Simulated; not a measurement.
From input file to script: C5H4OS, SMILES O=Cc1ccsc1.

```yaml
crystal:
  periodic: [false, false, false]
  atoms:
    - { symbol: O, position_ang: [0.7113, -1.6417, 2.0785] }
    - { symbol: C, position_ang: [0.1965, -1.6238, 0.9298] }
    - { symbol: C, position_ang: [-0.0344, -0.4283, 0.1079] }
    - { symbol: C, position_ang: [0.3753, 0.9243, 0.5158] }
    - { symbol: C, position_ang: [0.0046, 1.829, -0.476] }
    - { symbol: S, position_ang: [-0.6425, 1.1133, -1.8595] }
    - { symbol: C, position_ang: [-0.4963, -0.4582, -1.1539] }
    - { symbol: H, position_ang: [-0.0524, -2.5587, 0.454] }
    - { symbol: H, position_ang: [0.7238, 1.1977, 1.5258] }
    - { symbol: H, position_ang: [0.1345, 2.9106, -0.3945] }
    - { symbol: H, position_ang: [-0.8551, -1.3211, -1.7071] }
basis:
  gaussian: { orbitals: "6-31G" }
hamiltonian:
  xc: b3lyp
scf:
  lower_state_search: standard
output:
  forces: true
```

On the command line:
```console
$ dft run input.yaml --threads 1 --pin off --max-ram 4096MiB --backend cpu --events-out ev --progress --plain --runs-dir out
Engine: dft, aarch64-unknown-linux-gnu
Functional definition: B3LYP
  parameter a0 = 0.2
  parameter ax = 0.72
  parameter ac = 0.81
  exchange = (1 - a0 - ax)*slater_x + ax*b88_x + a0*exact_x
  correlation = (1 - ac)*vwn_rpa_c + ac*lyp_c
978 factors; integrals over basis functions are off by at most 2.3e-4 eV
mean field evaluation 1: about -18120.0197 eV, gradient 5.9e1 eV
mean field evaluation 2: about -18103.0648 eV, gradient 1.0e2 eV
mean field evaluation 4: about -18127.9360 eV, gradient 7.9e0 eV
mean field evaluation 8: about -18128.3012 eV, gradient 1.3e0 eV
mean field evaluation 16: about -18128.3055 eV, gradient 2.7e-4 eV
mean field -18128.30550950 eV, -666.2029396672 hartree, gradient 4.0e-5 eV, S^2 0.000000; 0 other end points of the search recorded, 0 dependent functions left out
the calculation of the forces begins
reference -18128.30572510 eV, -666.2029475903 hartree; 29, 29 occupied and 46, 46 virtual orbitals, 978 factors
Total energy: -18128.30572510 eV, -666.2029475903 hartree
Atom 0 at     0.711300    -1.641700     2.078500 Å, force    -0.547581     0.318227    -0.963480 eV/Å
Atom 1 at     0.196500    -1.623800     0.929800 Å, force     0.763218     0.426912     0.921866 eV/Å
Atom 2 at    -0.034400    -0.428300     0.107900 Å, force     1.797336     0.701342     2.115068 eV/Å
Atom 3 at     0.375300     0.924300     0.515800 Å, force    -1.417156     0.206062    -0.429146 eV/Å
Atom 4 at     0.004600     1.829000    -0.476000 Å, force     2.007448     1.455228     3.637324 eV/Å
Atom 5 at    -0.642500     1.113300    -1.859500 Å, force    -1.093691     0.033916    -2.896781 eV/Å
Atom 6 at    -0.496300    -0.458200    -1.153900 Å, force    -1.153044    -1.858924    -1.119884 eV/Å
Atom 7 at    -0.052400    -2.558700     0.454000 Å, force    -0.354733    -0.732790    -0.337299 eV/Å
Atom 8 at     0.723800     1.197700     1.525800 Å, force    -0.038720    -0.266101    -0.789727 eV/Å
Atom 9 at     0.134500     2.910600    -0.394500 Å, force    -0.105526    -0.435749    -0.240795 eV/Å
Atom 10 at    -0.855100    -1.321100    -1.707100 Å, force     0.142449     0.151876     0.102853 eV/Å
Dipole moment:    -0.238123     0.238667    -0.547384 e Å
```

Script `c5h4os.py`:
```python
"""Single point of C5H4OS in a Gaussian basis."""

import sys

import dft as az
import numpy as np

geometry_ang = [
    ("O", (0.7113, -1.6417, 2.0785)),
    ("C", (0.1965, -1.6238, 0.9298)),
    ("C", (-0.0344, -0.4283, 0.1079)),
    ("C", (0.3753, 0.9243, 0.5158)),
    ("C", (0.0046, 1.829, -0.476)),
    ("S", (-0.6425, 1.1133, -1.8595)),
    ("C", (-0.4963, -0.4582, -1.1539)),
    ("H", (-0.0524, -2.5587, 0.454)),
    ("H", (0.7238, 1.1977, 1.5258)),
    ("H", (0.1345, 2.9106, -0.3945)),
    ("H", (-0.8551, -1.3211, -1.7071)),
]
mol = az.Crystal.molecule()
for symbol, xyz in geometry_ang:
    mol = mol.atom(symbol, xyz)

setup = mol.calculation()
setup = setup.basis(gaussian="6-31G").functional("b3lyp")
setup = setup.scf(lower_state_search="standard")
setup = setup.forces()
try:
    r = setup.run(threads=1).report
except az.DftError as error:
    sys.exit(f"{type(error).__name__}: {error}")

print("reference energy %16.6f eV" % r["reference_energy_ev"])
print("total energy     %16.6f eV" % r["free_energy_ev"])
print("occupied (up, down):", r["n_occupied"], " virtual:", r["n_virtual"], " frozen:", r["n_frozen"])

symbols = [site.symbol for site in mol.cartesian_sites]
print("forces (eV/A)")
for symbol, f in zip(symbols, r["forces_ev_ang"]):
    print(f"  {symbol:2s} {f[0]:9.4f} {f[1]:9.4f} {f[2]:9.4f}")

charges = r["charge_distribution"]
dipole = np.array(charges["dipole_moment_e_ang"]) * 4.803205
print("dipole (D): {:.3f} {:.3f} {:.3f}, length {:.3f}".format(*dipole, np.linalg.norm(dipole)))
print("atom  Mulliken   Lowdin")
for symbol, m, l in zip(symbols, charges["mulliken_charges_e"], charges["lowdin_charges_e"]):
    print(f"{symbol:4s} {m:9.3f} {l:8.3f}")
```

```console
$ python c5h4os.py
reference energy    -18128.305725 eV
total energy        -18128.305725 eV
occupied (up, down): [29, 29]  virtual: [46, 46]  frozen: 0
forces (eV/A)
  O    -0.5476    0.3182   -0.9635
  C     0.7632    0.4269    0.9219
  C     1.7973    0.7013    2.1151
  C    -1.4172    0.2061   -0.4291
  C     2.0074    1.4552    3.6373
  S    -1.0937    0.0339   -2.8968
  C    -1.1530   -1.8589   -1.1199
  H    -0.3547   -0.7328   -0.3373
  H    -0.0387   -0.2661   -0.7897
  H    -0.1055   -0.4357   -0.2408
  H     0.1424    0.1519    0.1029
dipole (D): -1.144 1.146 -2.629, length 3.088
atom  Mulliken   Lowdin
O       -0.401   -0.150
C        0.176    0.066
C        0.110   -0.180
C       -0.012   -0.099
C       -0.513   -0.348
S        0.515    0.524
C       -0.535   -0.303
H        0.113    0.070
H        0.174    0.138
H        0.186    0.140
H        0.187    0.142
```

Caveats:
- These settings explore the input space; basis and method may be short of convergence.
- The geometry is a force-field or estimated start, not a minimum of this method, and the basis set is short of its limit.
- The Löwdin charges here are taken after orthogonalising the functions within each atom; they differ from plain Löwdin charges, and their signs can be unphysical.
- b3lyp holds the VWN-RPA fit, as in Gaussian; the form of ORCA and Turbomole is b3lyp5.
- Run time: 5.2 s on 1 thread of Arm Neoverse V2, with other jobs on the host, peak memory 0.24 GiB.

(Lines on the test bed's own set-up are left out of the output.)
